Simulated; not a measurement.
# Ga64As63N defect cell: levels of theory, part 2 of 3

Aim: for Ga64As63N defect cell, compare levels of theory; the runs are relaxing the atoms and single point.

DFT PBEsol, scalar-relativistic, plane waves, PAW, and further levels as typed in the inputs. The steps go on from the part before.

## 2. Relaxing the atoms: Ga64As63N defect cell, no spin

File input.yaml:

```yaml
crystal:
  lattice:
    - [0.0, 11.3066, 11.3066]
    - [11.3066, 0.0, 11.3066]
    - [11.3066, 11.3066, 0.0]
  atoms:
    - { symbol: Ga, position: [0.0, 0.0, 0.0] }
    - { symbol: Ga, position: [0.0, 0.0, 0.25] }
    - { symbol: Ga, position: [0.0, 0.0, 0.5] }
    - { symbol: Ga, position: [0.0, 0.0, 0.75] }
    - { symbol: Ga, position: [0.0, 0.25, 0.0] }
    - { symbol: Ga, position: [0.0, 0.25, 0.25] }
    - { symbol: Ga, position: [0.0, 0.25, 0.5] }
    - { symbol: Ga, position: [0.0, 0.25, 0.75] }
    - { symbol: Ga, position: [0.0, 0.5, 0.0] }
    - { symbol: Ga, position: [0.0, 0.5, 0.25] }
    - { symbol: Ga, position: [0.0, 0.5, 0.5] }
    - { symbol: Ga, position: [0.0, 0.5, 0.75] }
    - { symbol: Ga, position: [0.0, 0.75, 0.0] }
    - { symbol: Ga, position: [0.0, 0.75, 0.25] }
    - { symbol: Ga, position: [0.0, 0.75, 0.5] }
    - { symbol: Ga, position: [0.0, 0.75, 0.75] }
    - { symbol: Ga, position: [0.25, 0.0, 0.0] }
    - { symbol: Ga, position: [0.25, 0.0, 0.25] }
    - { symbol: Ga, position: [0.25, 0.0, 0.5] }
    - { symbol: Ga, position: [0.25, 0.0, 0.75] }
    - { symbol: Ga, position: [0.25, 0.25, 0.0] }
    - { symbol: Ga, position: [0.25, 0.25, 0.25] }
    - { symbol: Ga, position: [0.25, 0.25, 0.5] }
    - { symbol: Ga, position: [0.25, 0.25, 0.75] }
    - { symbol: Ga, position: [0.25, 0.5, 0.0] }
    - { symbol: Ga, position: [0.25, 0.5, 0.25] }
    - { symbol: Ga, position: [0.25, 0.5, 0.5] }
    - { symbol: Ga, position: [0.25, 0.5, 0.75] }
    - { symbol: Ga, position: [0.25, 0.75, 0.0] }
    - { symbol: Ga, position: [0.25, 0.75, 0.25] }
    - { symbol: Ga, position: [0.25, 0.75, 0.5] }
    - { symbol: Ga, position: [0.25, 0.75, 0.75] }
    - { symbol: Ga, position: [0.5, 0.0, 0.0] }
    - { symbol: Ga, position: [0.5, 0.0, 0.25] }
    - { symbol: Ga, position: [0.5, 0.0, 0.5] }
    - { symbol: Ga, position: [0.5, 0.0, 0.75] }
    - { symbol: Ga, position: [0.5, 0.25, 0.0] }
    - { symbol: Ga, position: [0.5, 0.25, 0.25] }
    - { symbol: Ga, position: [0.5, 0.25, 0.5] }
    - { symbol: Ga, position: [0.5, 0.25, 0.75] }
    - { symbol: Ga, position: [0.5, 0.5, 0.0] }
    - { symbol: Ga, position: [0.5, 0.5, 0.25] }
    - { symbol: Ga, position: [0.5, 0.5, 0.5] }
    - { symbol: Ga, position: [0.5, 0.5, 0.75] }
    - { symbol: Ga, position: [0.5, 0.75, 0.0] }
    - { symbol: Ga, position: [0.5, 0.75, 0.25] }
    - { symbol: Ga, position: [0.5, 0.75, 0.5] }
    - { symbol: Ga, position: [0.5, 0.75, 0.75] }
    - { symbol: Ga, position: [0.75, 0.0, 0.0] }
    - { symbol: Ga, position: [0.75, 0.0, 0.25] }
    - { symbol: Ga, position: [0.75, 0.0, 0.5] }
    - { symbol: Ga, position: [0.75, 0.0, 0.75] }
    - { symbol: Ga, position: [0.75, 0.25, 0.0] }
    - { symbol: Ga, position: [0.75, 0.25, 0.25] }
    - { symbol: Ga, position: [0.75, 0.25, 0.5] }
    - { symbol: Ga, position: [0.75, 0.25, 0.75] }
    - { symbol: Ga, position: [0.75, 0.5, 0.0] }
    - { symbol: Ga, position: [0.75, 0.5, 0.25] }
    - { symbol: Ga, position: [0.75, 0.5, 0.5] }
    - { symbol: Ga, position: [0.75, 0.5, 0.75] }
    - { symbol: Ga, position: [0.75, 0.75, 0.0] }
    - { symbol: Ga, position: [0.75, 0.75, 0.25] }
    - { symbol: Ga, position: [0.75, 0.75, 0.5] }
    - { symbol: Ga, position: [0.75, 0.75, 0.75] }
    - { symbol: "N", position: [0.0625, 0.0625, 0.0625] }
    - { symbol: As, position: [0.0625, 0.0625, 0.3125] }
    - { symbol: As, position: [0.0625, 0.0625, 0.5625] }
    - { symbol: As, position: [0.0625, 0.0625, 0.8125] }
    - { symbol: As, position: [0.0625, 0.3125, 0.0625] }
    - { symbol: As, position: [0.0625, 0.3125, 0.3125] }
    - { symbol: As, position: [0.0625, 0.3125, 0.5625] }
    - { symbol: As, position: [0.0625, 0.3125, 0.8125] }
    - { symbol: As, position: [0.0625, 0.5625, 0.0625] }
    - { symbol: As, position: [0.0625, 0.5625, 0.3125] }
    - { symbol: As, position: [0.0625, 0.5625, 0.5625] }
    - { symbol: As, position: [0.0625, 0.5625, 0.8125] }
    - { symbol: As, position: [0.0625, 0.8125, 0.0625] }
    - { symbol: As, position: [0.0625, 0.8125, 0.3125] }
    - { symbol: As, position: [0.0625, 0.8125, 0.5625] }
    - { symbol: As, position: [0.0625, 0.8125, 0.8125] }
    - { symbol: As, position: [0.3125, 0.0625, 0.0625] }
    - { symbol: As, position: [0.3125, 0.0625, 0.3125] }
    - { symbol: As, position: [0.3125, 0.0625, 0.5625] }
    - { symbol: As, position: [0.3125, 0.0625, 0.8125] }
    - { symbol: As, position: [0.3125, 0.3125, 0.0625] }
    - { symbol: As, position: [0.3125, 0.3125, 0.3125] }
    - { symbol: As, position: [0.3125, 0.3125, 0.5625] }
    - { symbol: As, position: [0.3125, 0.3125, 0.8125] }
    - { symbol: As, position: [0.3125, 0.5625, 0.0625] }
    - { symbol: As, position: [0.3125, 0.5625, 0.3125] }
    - { symbol: As, position: [0.3125, 0.5625, 0.5625] }
    - { symbol: As, position: [0.3125, 0.5625, 0.8125] }
    - { symbol: As, position: [0.3125, 0.8125, 0.0625] }
    - { symbol: As, position: [0.3125, 0.8125, 0.3125] }
    - { symbol: As, position: [0.3125, 0.8125, 0.5625] }
    - { symbol: As, position: [0.3125, 0.8125, 0.8125] }
    - { symbol: As, position: [0.5625, 0.0625, 0.0625] }
    - { symbol: As, position: [0.5625, 0.0625, 0.3125] }
    - { symbol: As, position: [0.5625, 0.0625, 0.5625] }
    - { symbol: As, position: [0.5625, 0.0625, 0.8125] }
    - { symbol: As, position: [0.5625, 0.3125, 0.0625] }
    - { symbol: As, position: [0.5625, 0.3125, 0.3125] }
    - { symbol: As, position: [0.5625, 0.3125, 0.5625] }
    - { symbol: As, position: [0.5625, 0.3125, 0.8125] }
    - { symbol: As, position: [0.5625, 0.5625, 0.0625] }
    - { symbol: As, position: [0.5625, 0.5625, 0.3125] }
    - { symbol: As, position: [0.5625, 0.5625, 0.5625] }
    - { symbol: As, position: [0.5625, 0.5625, 0.8125] }
    - { symbol: As, position: [0.5625, 0.8125, 0.0625] }
    - { symbol: As, position: [0.5625, 0.8125, 0.3125] }
    - { symbol: As, position: [0.5625, 0.8125, 0.5625] }
    - { symbol: As, position: [0.5625, 0.8125, 0.8125] }
    - { symbol: As, position: [0.8125, 0.0625, 0.0625] }
    - { symbol: As, position: [0.8125, 0.0625, 0.3125] }
    - { symbol: As, position: [0.8125, 0.0625, 0.5625] }
    - { symbol: As, position: [0.8125, 0.0625, 0.8125] }
    - { symbol: As, position: [0.8125, 0.3125, 0.0625] }
    - { symbol: As, position: [0.8125, 0.3125, 0.3125] }
    - { symbol: As, position: [0.8125, 0.3125, 0.5625] }
    - { symbol: As, position: [0.8125, 0.3125, 0.8125] }
    - { symbol: As, position: [0.8125, 0.5625, 0.0625] }
    - { symbol: As, position: [0.8125, 0.5625, 0.3125] }
    - { symbol: As, position: [0.8125, 0.5625, 0.5625] }
    - { symbol: As, position: [0.8125, 0.5625, 0.8125] }
    - { symbol: As, position: [0.8125, 0.8125, 0.0625] }
    - { symbol: As, position: [0.8125, 0.8125, 0.3125] }
    - { symbol: As, position: [0.8125, 0.8125, 0.5625] }
    - { symbol: As, position: [0.8125, 0.8125, 0.8125] }
scf:
  occupations: { method: gaussian, width: 0.01 }
output:
  forces: true
  stress: false
  eigenvalues: true
  write_density: true
  write_potential: true
  elf: true
  volumetric_format: npy
hamiltonian:
  xc: pbesol
relax:
  f_tol: 0.01
  max_steps: 60
kpoints:
  mp_grid: { grid: [1, 1, 1] }
```

Launch:

```console
$ dft run input.yaml --threads 16 --pin off --max-ram 98304MiB --backend cpu --events-out ev --progress --plain --runs-dir out
```

Log:

```text
Warning: RAYON_NUM_THREADS=16 ignored (pool sized by the plan → 16); use --threads N
Engine: dft, x86_64-unknown-linux-gnu
Pseudopotentials: kind: paw
Pseudopotential: Ga, paw, valence charge 13, recommended cutoff 420 eV (normal), Ga.paw
Pseudopotential: N, paw, valence charge 5, recommended cutoff 420 eV (normal), N.paw
Pseudopotential: As, paw, valence charge 15, recommended cutoff 420 eV (normal), As.paw
Functional definition: PBEsol
  exchange = pbesol_x
  correlation = pbesol_c
Crystal: 128 atoms, lattice volume = 2890.853 Å³
Basis set: ecut = 420 eV, 56737 PW (Γ), exchange–correlation on 216×216×216 points (8 copies of the dense FFT grid, shifted against one another)
Bands: 1070, of which v1, the nominal top of the filled ones, is band 891 counted from 1 (890 counted from 0)
Symmetry: 24 space group operations
Space group: F-43m (ITA 216), of the structure as read, at distance tolerance 1.4e-4 Å
k-points: 1
Non-local potential: Ga, projectors of the file, l = 0: 2, l = 1: 2, l = 2: 3, l = 3: 1
Non-local potential: N, projectors of the file, l = 0: 2, l = 1: 2, l = 2: 1
Non-local potential: As, projectors of the file, l = 0: 2, l = 1: 2, l = 2: 3, l = 3: 1
PAW form: soft (Blöchl's): semilocal exchange-correlation on the pseudo side does not see the compensation charge
PAW frozen core: Ga, regenerated for the run's functional, and the local potential with it (the file was generated under x = pbe(κ = 0.804, μ = 0.2195149727645171), c = pbe(β = 0.06672455060314922))
PAW frozen core: N, regenerated for the run's functional, and the local potential with it (the file was generated under x = pbe(κ = 0.804, μ = 0.2195149727645171), c = pbe(β = 0.06672455060314922))
PAW frozen core: As, regenerated for the run's functional, and the local potential with it (the file was generated under x = pbe(κ = 0.804, μ = 0.2195149727645171), c = pbe(β = 0.06672455060314922))
PAW one-centre angular grid: Ga, 590 points (default); XC on 64 Gauss nodes
PAW one-centre angular grid: N, 110 points (default); XC on 64 Gauss nodes
PAW one-centre angular grid: As, 590 points (default); XC on 64 Gauss nodes
Initial density: superposition of atomic densities (neutral atoms: chi_scale 0, normalization atom), corrected by the library's trained network
Initial wavefunctions: pseudopotential atomic-orbital guess
Functional: x = pbesol(κ = 0.804, μ = 0.12345679012345678), c = pbesol(β = 0.046)
SCF iter   1: F=—  HF=-543189.782296 eV  |F-HF|=—  |Δ(HF+E_count)|=         —  Δρ=1.18e-3  dr2=5.41e-2  ethr=1.77e-3  ⟨swp⟩=6.0  Hψ=3829  notcnv=0  defer=13
preconditioner: auto → Resta (q_TF=auto, 2.517 Å⁻¹)  ε∞=3.6  [insulator: Δε(μ)=0.336 eV  Ē_g=14.429 eV  σ=0.010 eV  W_gap=1.00  n_scr=748 (ndim 8)  ℏωp=23.4 eV  f_vac=0.087  D(μ)=0.00/eV (n_scr^D=0)  ε∞_Penn≈3.6]
SCF iter   2: F=—  HF=-543189.655920 eV  |F-HF|=—  |Δ(HF+E_count)|=   1.26e-1  Δρ=5.81e-4  dr2=1.21e-2  ethr=3.03e-6  ⟨swp⟩=2.0  Hψ=2127  notcnv=0  defer=174
SCF iter   3: F=—  HF=-543189.656601 eV  |F-HF|=—  |Δ(HF+E_count)|=   6.82e-4  Δρ=2.73e-4  dr2=3.27e-3  ethr=6.79e-7  ⟨swp⟩=2.0  Hψ=1151  notcnv=0  defer=174
SCF iter   4: F=—  HF=-543189.657846 eV  |F-HF|=—  |Δ(HF+E_count)|=   1.24e-3  Δρ=2.67e-4  dr2=3.16e-3  ethr=1.83e-7  ⟨swp⟩=2.0  Hψ=1756  notcnv=0  defer=174
SCF iter   5: F=—  HF=-543189.657416 eV  |F-HF|=—  |Δ(HF+E_count)|=   4.31e-4  Δρ=8.72e-5  dr2=2.90e-4  ethr=1.77e-7  ⟨swp⟩=2.0  Hψ=1172  notcnv=0  defer=174
SCF iter   6: F=—  HF=-543189.657637 eV  |F-HF|=—  |Δ(HF+E_count)|=   2.21e-4  Δρ=2.93e-5  dr2=2.15e-5  ethr=1.63e-8  ⟨swp⟩=2.0  Hψ=1172  notcnv=0  defer=174
SCF iter   7: F=-543189.657671 eV  HF=-543189.657671 eV  |F-HF|=1.40e-7  |Δ(HF+E_count)|=   3.45e-5  Δρ=8.87e-6  dr2=2.04e-6  ethr=1.40e-10  ⟨swp⟩=12.0  Hψ=9160  notcnv=0
SCF 1 converged in 7 iterations: F = -543189.657671 eV  dr2 = 2.04e-6
relax step   1: F+E_penalty+E_count = -543189.65767130 eV  Δ(F+E_penalty+E_count) = +0.000e0 eV  max|allowed force component| = 1.184e0 eV/Å  Δτ_max = 0.0000 Å  (7 SCF iters, dr2 threshold 2.50e-6 eV, accepted)
[... 236 lines left out ...]
    - { symbol: As, position: [0.06286209604575554, 0.5620308806271141, 0.8125535116635652] }
    - { symbol: As, position: [0.062372207136810576, 0.8189029965221539, 0.06237220713681063] }
    - { symbol: As, position: [0.062372207136810576, 0.8189029965221539, 0.3063525892042251] }
    - { symbol: As, position: [0.06286209604575554, 0.8125535116635652, 0.5620308806271141] }
    - { symbol: As, position: [0.06286209604575566, 0.812553511663565, 0.812553511663565] }
    - { symbol: As, position: [0.30635258920422515, 0.062372207136810576, 0.062372207136810576] }
    - { symbol: As, position: [0.3124405274333724, 0.06253880198214329, 0.3124405274333724] }
    - { symbol: As, position: [0.31244052743337236, 0.06253880198214334, 0.5625801431511119] }
    - { symbol: As, position: [0.30635258920422515, 0.062372207136810576, 0.8189029965221539] }
    - { symbol: As, position: [0.3124405274333724, 0.3124405274333724, 0.06253880198214329] }
    - { symbol: As, position: [0.3125, 0.3125, 0.3125] }
    - { symbol: As, position: [0.3124405274333724, 0.3124405274333724, 0.5625801431511119] }
    - { symbol: As, position: [0.31207419772116907, 0.31207419772116907, 0.8129258022788309] }
    - { symbol: As, position: [0.31244052743337236, 0.5625801431511119, 0.06253880198214334] }
    - { symbol: As, position: [0.3124405274333724, 0.5625801431511119, 0.3124405274333725] }
    - { symbol: As, position: [0.31249401989109704, 0.5624738802612659, 0.5624738802612659] }
    - { symbol: As, position: [0.31249401989109715, 0.5624738802612658, 0.8125582195863713] }
    - { symbol: As, position: [0.30635258920422515, 0.8189029965221539, 0.062372207136810576] }
    - { symbol: As, position: [0.31207419772116907, 0.8129258022788309, 0.31207419772116907] }
    - { symbol: As, position: [0.31249401989109715, 0.8125582195863713, 0.5624738802612658] }
    - { symbol: As, position: [0.31207419772116907, 0.8129258022788309, 0.8129258022788308] }
    - { symbol: As, position: [0.562950682602375, 0.06204931739762498, 0.06204931739762498] }
    - { symbol: As, position: [0.5625801431511119, 0.06253880198214334, 0.31244052743337236] }
    - { symbol: As, position: [0.562950682602375, 0.06204931739762498, 0.562950682602375] }
    - { symbol: As, position: [0.5620308806271141, 0.06286209604575554, 0.8125535116635652] }
    - { symbol: As, position: [0.5625801431511119, 0.31244052743337236, 0.06253880198214334] }
    - { symbol: As, position: [0.5625801431511119, 0.3124405274333724, 0.3124405274333725] }
    - { symbol: As, position: [0.5624738802612659, 0.31249401989109704, 0.5624738802612659] }
    - { symbol: As, position: [0.5624738802612658, 0.31249401989109715, 0.8125582195863713] }
    - { symbol: As, position: [0.562950682602375, 0.562950682602375, 0.06204931739762498] }
    - { symbol: As, position: [0.5624738802612659, 0.5624738802612659, 0.31249401989109704] }
    - { symbol: As, position: [0.5625, 0.5625, 0.5625] }
    - { symbol: As, position: [0.5624738802612659, 0.5624738802612659, 0.8125582195863712] }
    - { symbol: As, position: [0.5620308806271141, 0.8125535116635652, 0.06286209604575554] }
    - { symbol: As, position: [0.5624738802612658, 0.8125582195863713, 0.31249401989109715] }
    - { symbol: As, position: [0.5624738802612659, 0.8125582195863712, 0.5624738802612658] }
    - { symbol: As, position: [0.5620308806271143, 0.812553511663565, 0.812553511663565] }
    - { symbol: As, position: [0.8189029965221539, 0.062372207136810576, 0.06237220713681063] }
    - { symbol: As, position: [0.8189029965221539, 0.062372207136810576, 0.3063525892042251] }
    - { symbol: As, position: [0.8125535116635652, 0.06286209604575554, 0.5620308806271141] }
    - { symbol: As, position: [0.812553511663565, 0.06286209604575566, 0.812553511663565] }
    - { symbol: As, position: [0.8189029965221539, 0.30635258920422515, 0.062372207136810576] }
    - { symbol: As, position: [0.8129258022788309, 0.31207419772116907, 0.31207419772116907] }
    - { symbol: As, position: [0.8125582195863713, 0.31249401989109715, 0.5624738802612658] }
    - { symbol: As, position: [0.8129258022788309, 0.31207419772116907, 0.8129258022788308] }
    - { symbol: As, position: [0.8125535116635652, 0.5620308806271141, 0.06286209604575554] }
    - { symbol: As, position: [0.8125582195863713, 0.5624738802612658, 0.31249401989109715] }
    - { symbol: As, position: [0.8125582195863712, 0.5624738802612659, 0.5624738802612658] }
    - { symbol: As, position: [0.812553511663565, 0.5620308806271143, 0.812553511663565] }
    - { symbol: As, position: [0.812553511663565, 0.812553511663565, 0.06286209604575566] }
    - { symbol: As, position: [0.8129258022788309, 0.8129258022788309, 0.31207419772116907] }
    - { symbol: As, position: [0.812553511663565, 0.812553511663565, 0.5620308806271143] }
    - { symbol: As, position: [0.8125, 0.8125, 0.8125] }
```

It took 4.9 min on 16 threads of Intel Xeon at 2.50GHz (Skylake/Cascade Lake), shared host; peak memory 7 GiB.

The steps of the relaxation:

```csv
step,energy from step 1 (eV/cell),largest force component (eV/Å)
1,0.0000,1.1845
2,-1.3512,0.7055
3,-1.8950,0.1534
4,-1.9066,0.0370
5,-1.9108,0.0061
```

Step 1 is the start.

Density in a lattice plane of the grid's cell (edges 15.99 and 15.99 Å, at 0.062 of the third edge), which holds N and As.

Values in e/Å³, 12 rows by 12 columns:
```
0.32 0.11 0.06 0.37 0.06 0.05 0.34 0.08 0.05 0.33 0.09 0.04
0.61 7.45 0.10 0.87 4.52 0.09 0.65 4.65 0.08 0.63 4.85 0.09
0.41 0.46 0.33 0.43 0.48 0.30 0.40 0.63 0.33 0.40 0.63 0.33
0.32 0.08 0.04 0.34 0.08 0.04 0.32 0.08 0.05 0.33 0.08 0.05
0.66 4.60 0.08 0.64 4.73 0.08 0.62 4.95 0.08 0.63 4.65 0.08
0.37 0.63 0.33 0.40 0.64 0.33 0.41 0.62 0.32 0.40 0.65 0.34
0.31 0.07 0.05 0.34 0.08 0.05 0.33 0.08 0.04 0.30 0.09 0.05
0.67 2.75 0.08 0.64 4.68 0.08 0.64 4.73 0.08 0.48 4.52 0.06
0.35 0.95 0.35 0.41 0.64 0.34 0.40 0.64 0.34 0.43 0.87 0.37
0.51 0.09 0.06 0.35 0.08 0.05 0.33 0.08 0.04 0.33 0.10 0.06
0.51 1.69 0.09 0.95 2.75 0.07 0.63 4.60 0.08 0.46 7.45 0.11
0.95 0.51 0.51 0.35 0.67 0.31 0.37 0.66 0.32 0.41 0.61 0.32
```
Columns run along the first of these edges and rows up along the second, over one cell in 12 and 12 even steps from the bottom left corner. Atoms in the plane (fractional): N at (0.06, 0.06), As at (0.06, 0.31), As at (0.06, 0.56), As at (0.06, 0.82), As at (0.31, 0.06), As at (0.31, 0.31), As at (0.31, 0.56), As at (0.31, 0.82), As at (0.56, 0.06), As at (0.56, 0.31), As at (0.56, 0.56), As at (0.56, 0.81), As at (0.82, 0.06), As at (0.82, 0.31), As at (0.81, 0.56), As at (0.81, 0.81).

ELF in the same plane.

Values, 12 rows by 12 columns:
```
0.66 0.35 0.12 0.67 0.12 0.08 0.56 0.17 0.06 0.56 0.20 0.04
0.66 0.36 0.20 0.62 0.46 0.20 0.62 0.45 0.19 0.63 0.44 0.20
0.27 0.60 0.54 0.29 0.61 0.46 0.30 0.63 0.55 0.29 0.63 0.56
0.58 0.21 0.07 0.55 0.20 0.07 0.58 0.18 0.07 0.55 0.19 0.06
0.64 0.44 0.19 0.63 0.44 0.19 0.62 0.44 0.18 0.63 0.45 0.17
0.30 0.62 0.55 0.29 0.63 0.55 0.29 0.62 0.58 0.30 0.62 0.56
0.47 0.16 0.07 0.55 0.18 0.07 0.55 0.19 0.07 0.46 0.20 0.08
0.64 0.51 0.18 0.63 0.44 0.18 0.63 0.44 0.20 0.61 0.46 0.12
0.35 0.61 0.55 0.29 0.63 0.55 0.29 0.63 0.55 0.29 0.62 0.67
0.22 0.17 0.08 0.55 0.18 0.07 0.55 0.19 0.07 0.54 0.20 0.12
0.70 0.74 0.17 0.61 0.51 0.16 0.62 0.44 0.21 0.60 0.36 0.35
0.21 0.70 0.22 0.35 0.64 0.47 0.30 0.64 0.58 0.27 0.66 0.66
```
Columns run along the first of these edges and rows up along the second, over one cell in 12 and 12 even steps from the bottom left corner. Atoms in the plane (fractional): N at (0.06, 0.06), As at (0.06, 0.31), As at (0.06, 0.56), As at (0.06, 0.82), As at (0.31, 0.06), As at (0.31, 0.31), As at (0.31, 0.56), As at (0.31, 0.82), As at (0.56, 0.06), As at (0.56, 0.31), As at (0.56, 0.56), As at (0.56, 0.81), As at (0.82, 0.06), As at (0.82, 0.31), As at (0.81, 0.56), As at (0.81, 0.81).

Both are smooth fields of the valence electrons: close to the nuclei they are not physical.

Outside the cores ELF peaks at 0.86 in the shell around N, 0.7 Å from N; 0.79 on the As–Ga line, 1.1 Å from As.

[end of part 2 of 3]
